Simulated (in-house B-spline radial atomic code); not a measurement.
# Mc⁸⁴⁺: ionisation energy by several methods

How far do functionals differ on the ionisation energy of Mc⁸⁴⁺? Each run solves Mc⁸⁴⁺ and then the next ion ([Ar] 3d10 4s2).

Method: scalar-relativistic (X2C), several functionals, spin-polarised; spherical all-electron atom at the radial basis limit. Code: in-house B-spline radial atomic code version 1.

### 1 What is computed

* element: moscovium (Z = 115)
* charge: +84
* electrons: 31
* configuration: [Ar] 3d10 4s2 4p1
* nucleus: Fermi, rms radius 6.104 fm

The outer shells:

[Ar] 3d10 4s2 4p1
```
[Ar] core
3d [↑↓][↑↓][↑↓][↑↓][↑↓]
4s [↑↓]
4p [↑ ][  ][  ]
```

Where spins are not typed, each open shell is filled with up spins first.

The configuration is taken from the isoelectronic series, and need not be the lowest at this charge.

### 2 OLYP

Settings of the run:

```ini
Z = 115
electrons = 31.0
configuration = [Ar] 3d10 4s2 4p1
hamiltonian = x2c
method = optx,lyp
spin_polarised = True
nucleus = fermi
rms_radius = 6.103572572549927
mass_number = 290
atomic_mass = 290.196235
speed_of_light = 137.035999084
```

Main fields of the result record, rounded:

```text
{
  "status": "converged",
  "scf [iteration, energy, orbital gradient]": [
    [1, -42976.8399781, 16.0],
    [2, -43116.9429254, 1.78],
    [3, -43118.7415922, 0.78],
    [4, -43119.0871227, 0.342],
    [5, -43119.1673098, 0.0421],
    [6, -43119.1686476, 0.000213],
    [7, -43119.1686476, 1.17e-06],
    [8, -43119.1686476, 9.44e-09]
  ],
  "energy [hartree]": {"total": -43119.1686476, "kinetic": 66647.8875348, "nuclear": -114848.90166, "coulomb": 5589.40603081, "xc": -507.5605533},
  "orbitals [hartree, bohr; first row names the columns]": [
    ["name", "occ", "eps", "<r>", "<r^2>", "<1/r>", "r_max"],
    ["1s up", 1.0, -7786.3127, 0.0082314, 0.00010467, 255.2, 0.0037216],
    ["1s down", 1.0, -7786.2155, 0.0082313, 0.00010467, 255.21, 0.0037215],
    ["2s up", 1.0, -1790.4133, 0.037716, 0.0017659, 64.741, 0.032141],
    ["2s down", 1.0, -1790.3559, 0.037716, 0.0017659, 64.739, 0.032142],
    ["2p up", 3.0, -1402.0931, 0.038675, 0.0018635, 34.388, 0.029292],
    ["2p down", 3.0, -1402.007, 0.038676, 0.0018636, 34.386, 0.029294],
    ["3s up", 1.0, -642.03872, 0.09996, 0.011613, 21.76, 0.09394],
    ["3s down", 1.0, -641.97499, 0.099955, 0.011611, 21.759, 0.093946],
    ["3p up", 3.0, -536.66954, 0.10837, 0.013753, 13.833, 0.10154],
    ["3p down", 3.0, -536.59239, 0.10835, 0.013746, 13.834, 0.10155],
    ["3d up", 5.0, -470.31741, 0.1013, 0.011923, 11.764, 0.084652],
    ["3d down", 5.0, -470.2436, 0.10128, 0.011915, 11.766, 0.084655],
    ["4s up", 1.0, -316.72386, 0.19997, 0.045372, 9.8816, 0.19956],
    ["4s down", 1.0, -316.1415, 0.19988, 0.04535, 9.8959, 0.19934],
    ["4p up", 1.0, -277.47096, 0.21692, 0.053677, 7.0472, 0.218]
  ],
  "sum_r [bohr^k]": {"-1": 1117.212, "1": 2.803678, "2": 0.3842268},
  "radius_at_0.001 [bohr]": 0.5557,
  "radius_enclosing [bohr]": {"0.5": 0.08081, "0.9": 0.174, "0.99": 0.2928},
  "slater [hartree]": {
    "F0(4s up,4s up)": 4.4871,
    "F0(4s up,4s down)": 4.4881,
    "F0(4s up,4p up)": 4.2935,
    "G1(4s up,4p up)": 2.7283,
    "F0(4s down,4s down)": 4.4891,
    "F0(4s down,4p up)": 4.2943,
    "F0(4p up,4p up)": 4.1359,
    "F2(4p up,4p up)": 2.0927
  },
  "ionisation_energy [hartree]": 279.235189
}
```

It took 0.19 s on 1 thread, shared host.

The run also solves the next ion with the same method; the record keeps the difference, ionisation_energy. radius_at_0.001 is where the density falls to 0.001 electrons per bohr³.

Radial density 4πr²n(r) and radial functions P(r) = rR(r):

```csv
r (bohr),4πr²n,4s down,4p up
0.000866,126.6,0.9683,0.0497
0.00124,157.6,1.0621,0.0771
0.00177,187.5,1.1261,0.1197
0.00252,210.4,1.1354,0.1857
0.00361,218.9,1.0518,0.2888
0.00515,206.1,0.8318,0.4403
0.00736,175.7,0.4329,0.6527
0.0105,150.4,-0.1401,0.9149
0.0150,162.9,-0.7867,1.1684
0.0214,213.6,-1.2227,1.2560
0.0306,235.8,-1.0221,0.9222
0.0438,187.3,0.0690,-0.0257
0.0625,172.7,1.4249,-1.2413
0.0893,205.8,1.4567,-1.5645
0.128,130.0,-0.6493,0.0462
0.182,46.38,-2.5797,2.1845
0.260,14.33,-1.9935,2.2372
0.372,1.139,-0.5205,0.7685
0.531,0.008853,-0.0379,0.0777
0.759,2.660e-06,-0.0005,0.0015
```

Clear maxima of the radial density (full grid of the record): 0.0036, 0.031, 0.089 bohr.

### 3 r2SCAN

Changes to the settings of step 2:

```diff
@@ -4,3 +4,3 @@
 hamiltonian = x2c
-method = optx,lyp
+method = r2scan
 spin_polarised = True
```

Main fields:

```text
{
  "status": "converged",
  "scf [iteration, energy, orbital gradient]": [
    [1, -43109.4497385, 0.283],
    [2, -43109.4630884, 0.00253],
    [3, -43109.4630888, 0.00129],
    [4, -43109.4630889, 0.000657],
    [5, -43109.463089, 1.44e-05],
    [6, -43109.463089, 1.45e-06],
    [7, -43109.463089, 2.28e-08]
  ],
  "energy [hartree]": {"total": -43109.463089, "kinetic": 66610.4502129, "nuclear": -114810.049712, "coulomb": 5587.87352839, "xc": -497.737118329},
  "orbitals [hartree, bohr; first row names the columns]": [
    ["name", "occ", "eps", "<r>"],
    ["1s up", 1.0, -7793.4605, 0.0082313],
    ["1s down", 1.0, -7793.3267, 0.0082312],
    ["2s up", 1.0, -1792.6434, 0.037709],
    ["2s down", 1.0, -1792.6037, 0.037709],
    ["2p up", 3.0, -1403.4221, 0.038676],
    ["2p down", 3.0, -1403.3363, 0.038677],
    ["3s up", 1.0, -643.08605, 0.09995],
    ["3s down", 1.0, -643.00277, 0.09996],
    ["3p up", 3.0, -537.27527, 0.10835],
    ["3p down", 3.0, -537.188, 0.10835],
    ["3d up", 5.0, -470.38855, 0.10136],
    ["3d down", 5.0, -470.29459, 0.10135],
    ["4s up", 1.0, -316.67976, 0.20027],
    ["4s down", 1.0, -316.08317, 0.20006],
    ["4p up", 1.0, -277.31865, 0.21706]
  ],
  "sum_r [bohr^k]": {"-1": 1116.73, "1": 2.804857, "2": 0.384608},
  "ionisation_energy [hartree]": 279.054238
}
```

Wall time 0.29 s (1 thread, shared host).

Meta-GGA runs start from a PBE run whose iterations are not counted.

### 4 BLYP

Changes to the settings of step 3:

```diff
@@ -4,3 +4,3 @@
 hamiltonian = x2c
-method = r2scan
+method = b88,lyp
 spin_polarised = True
```

Main fields:

```text
{
  "status": "converged",
  "scf [iteration, energy, orbital gradient]": [
    [1, -42974.2983527, 16.0],
    [2, -43113.6500067, 1.79],
    [3, -43115.471585, 0.781],
    [4, -43115.8206827, 0.341],
    [5, -43115.9013939, 0.043],
    [6, -43115.9027684, 0.000214],
    [7, -43115.9027684, 2.45e-07]
  ],
  "energy [hartree]": {"total": -43115.9027684, "kinetic": 66647.9993302, "nuclear": -114847.921513, "coulomb": 5588.26423951, "xc": -504.244824993},
  "orbitals [hartree, bohr; first row names the columns]": [
    ["name", "occ", "eps", "<r>"],
    ["1s up", 1.0, -7788.2273, 0.0082296],
    ["1s down", 1.0, -7788.137, 0.0082295],
    ["2s up", 1.0, -1790.0196, 0.037713],
    ["2s down", 1.0, -1789.9674, 0.037713],
    ["2p up", 3.0, -1401.5846, 0.038673],
    ["2p down", 3.0, -1401.5103, 0.038673],
    ["3s up", 1.0, -641.67055, 0.099974],
    ["3s down", 1.0, -641.59223, 0.09997],
    ["3p up", 3.0, -536.31147, 0.1084],
    ["3p down", 3.0, -536.22242, 0.10838],
    ["3d up", 5.0, -469.89652, 0.10135],
    ["3d down", 5.0, -469.81557, 0.10133],
    ["4s up", 1.0, -316.6401, 0.20005],
    ["4s down", 1.0, -316.23032, 0.19995],
    ["4p up", 1.0, -277.40651, 0.21701]
  ],
  "sum_r [bohr^k]": {"-1": 1117.207, "1": 2.804608, "2": 0.384516},
  "ionisation_energy [hartree]": 279.254219
}
```

Run time: 0.17 s. Hardware: 1 thread, shared host.

### 5 revTPSS

Changes to the settings of step 4:

```diff
@@ -4,3 +4,3 @@
 hamiltonian = x2c
-method = b88,lyp
+method = revtpss,revtpss
 spin_polarised = True
```

Main fields:

```text
{
  "status": "converged",
  "scf [iteration, energy, orbital gradient]": [
    [1, -43106.7719707, 0.177],
    [2, -43106.7787092, 0.00202],
    [3, -43106.7787118, 0.000888],
    [4, -43106.7787123, 0.000408],
    [5, -43106.7787125, 6.47e-05],
    [6, -43106.7787125, 4.15e-05],
    [7, -43106.7787125, 2.11e-05],
    [8, -43106.7787125, 3.84e-06],
    [9, -43106.7787125, 1.15e-06]
  ],
  "energy [hartree]": {"total": -43106.7787125, "kinetic": 66610.4608221, "nuclear": -114809.692992, "coulomb": 5587.46995286, "xc": -495.016494993},
  "orbitals [hartree, bohr; first row names the columns]": [
    ["name", "occ", "eps", "<r>"],
    ["1s up", 1.0, -7790.2924, 0.008229],
    ["1s down", 1.0, -7790.202, 0.008229],
    ["2s up", 1.0, -1790.2739, 0.037711],
    ["2s down", 1.0, -1790.2246, 0.037711],
    ["2p up", 3.0, -1401.5684, 0.038675],
    ["2p down", 3.0, -1401.494, 0.038676],
    ["3s up", 1.0, -641.91368, 0.099982],
    ["3s down", 1.0, -641.85056, 0.099984],
    ["3p up", 3.0, -536.44492, 0.1084],
    ["3p down", 3.0, -536.37357, 0.10839],
    ["3d up", 5.0, -469.88508, 0.10136],
    ["3d down", 5.0, -469.80746, 0.10135],
    ["4s up", 1.0, -316.55729, 0.20013],
    ["4s down", 1.0, -316.05395, 0.20003],
    ["4p up", 1.0, -277.30946, 0.21705]
  ],
  "sum_r [bohr^k]": {"-1": 1116.753, "1": 2.805009, "2": 0.3846304},
  "ionisation_energy [hartree]": 279.100299
}
```

It took 0.33 s on 1 thread, shared host.

### 6 All methods side by side

| method | rung | total energy (hartree) | ΔSCF (eV) | −ε highest (eV) |
| --- | --- | --- | --- | --- |
| OLYP | GGA | -43119.1686 | 7598.38 | 7550.37 (4p up) |
| BLYP | GGA | -43115.9028 | 7598.89 | 7548.62 (4p up) |
| r2SCAN | meta-GGA | -43109.4631 | 7593.45 | 7546.22 (4p up) |
| revTPSS | meta-GGA | -43106.7787 | 7594.71 | 7545.97 (4p up) |

**Reading.** For the ionisation energy the methods span 5.44 eV, from r2SCAN (7593.45 eV) to BLYP (7598.89 eV), which is 0.072 % of the mean. No tabulated value is at hand. Relativistic terms that a run leaves out are large in so heavy an atom.

Members of this set that are not shown: 3 used exact exchange with fractional occupations of an open shell, which is unsound here.

What each method cost (CPU seconds, one thread, shared host; runs marked * also made radial tables):

| method | CPU time |
| --- | --- |
| BLYP | 0.17 s |
| OLYP* | 0.19 s |
| r2SCAN | 0.29 s |
| revTPSS | 0.33 s |
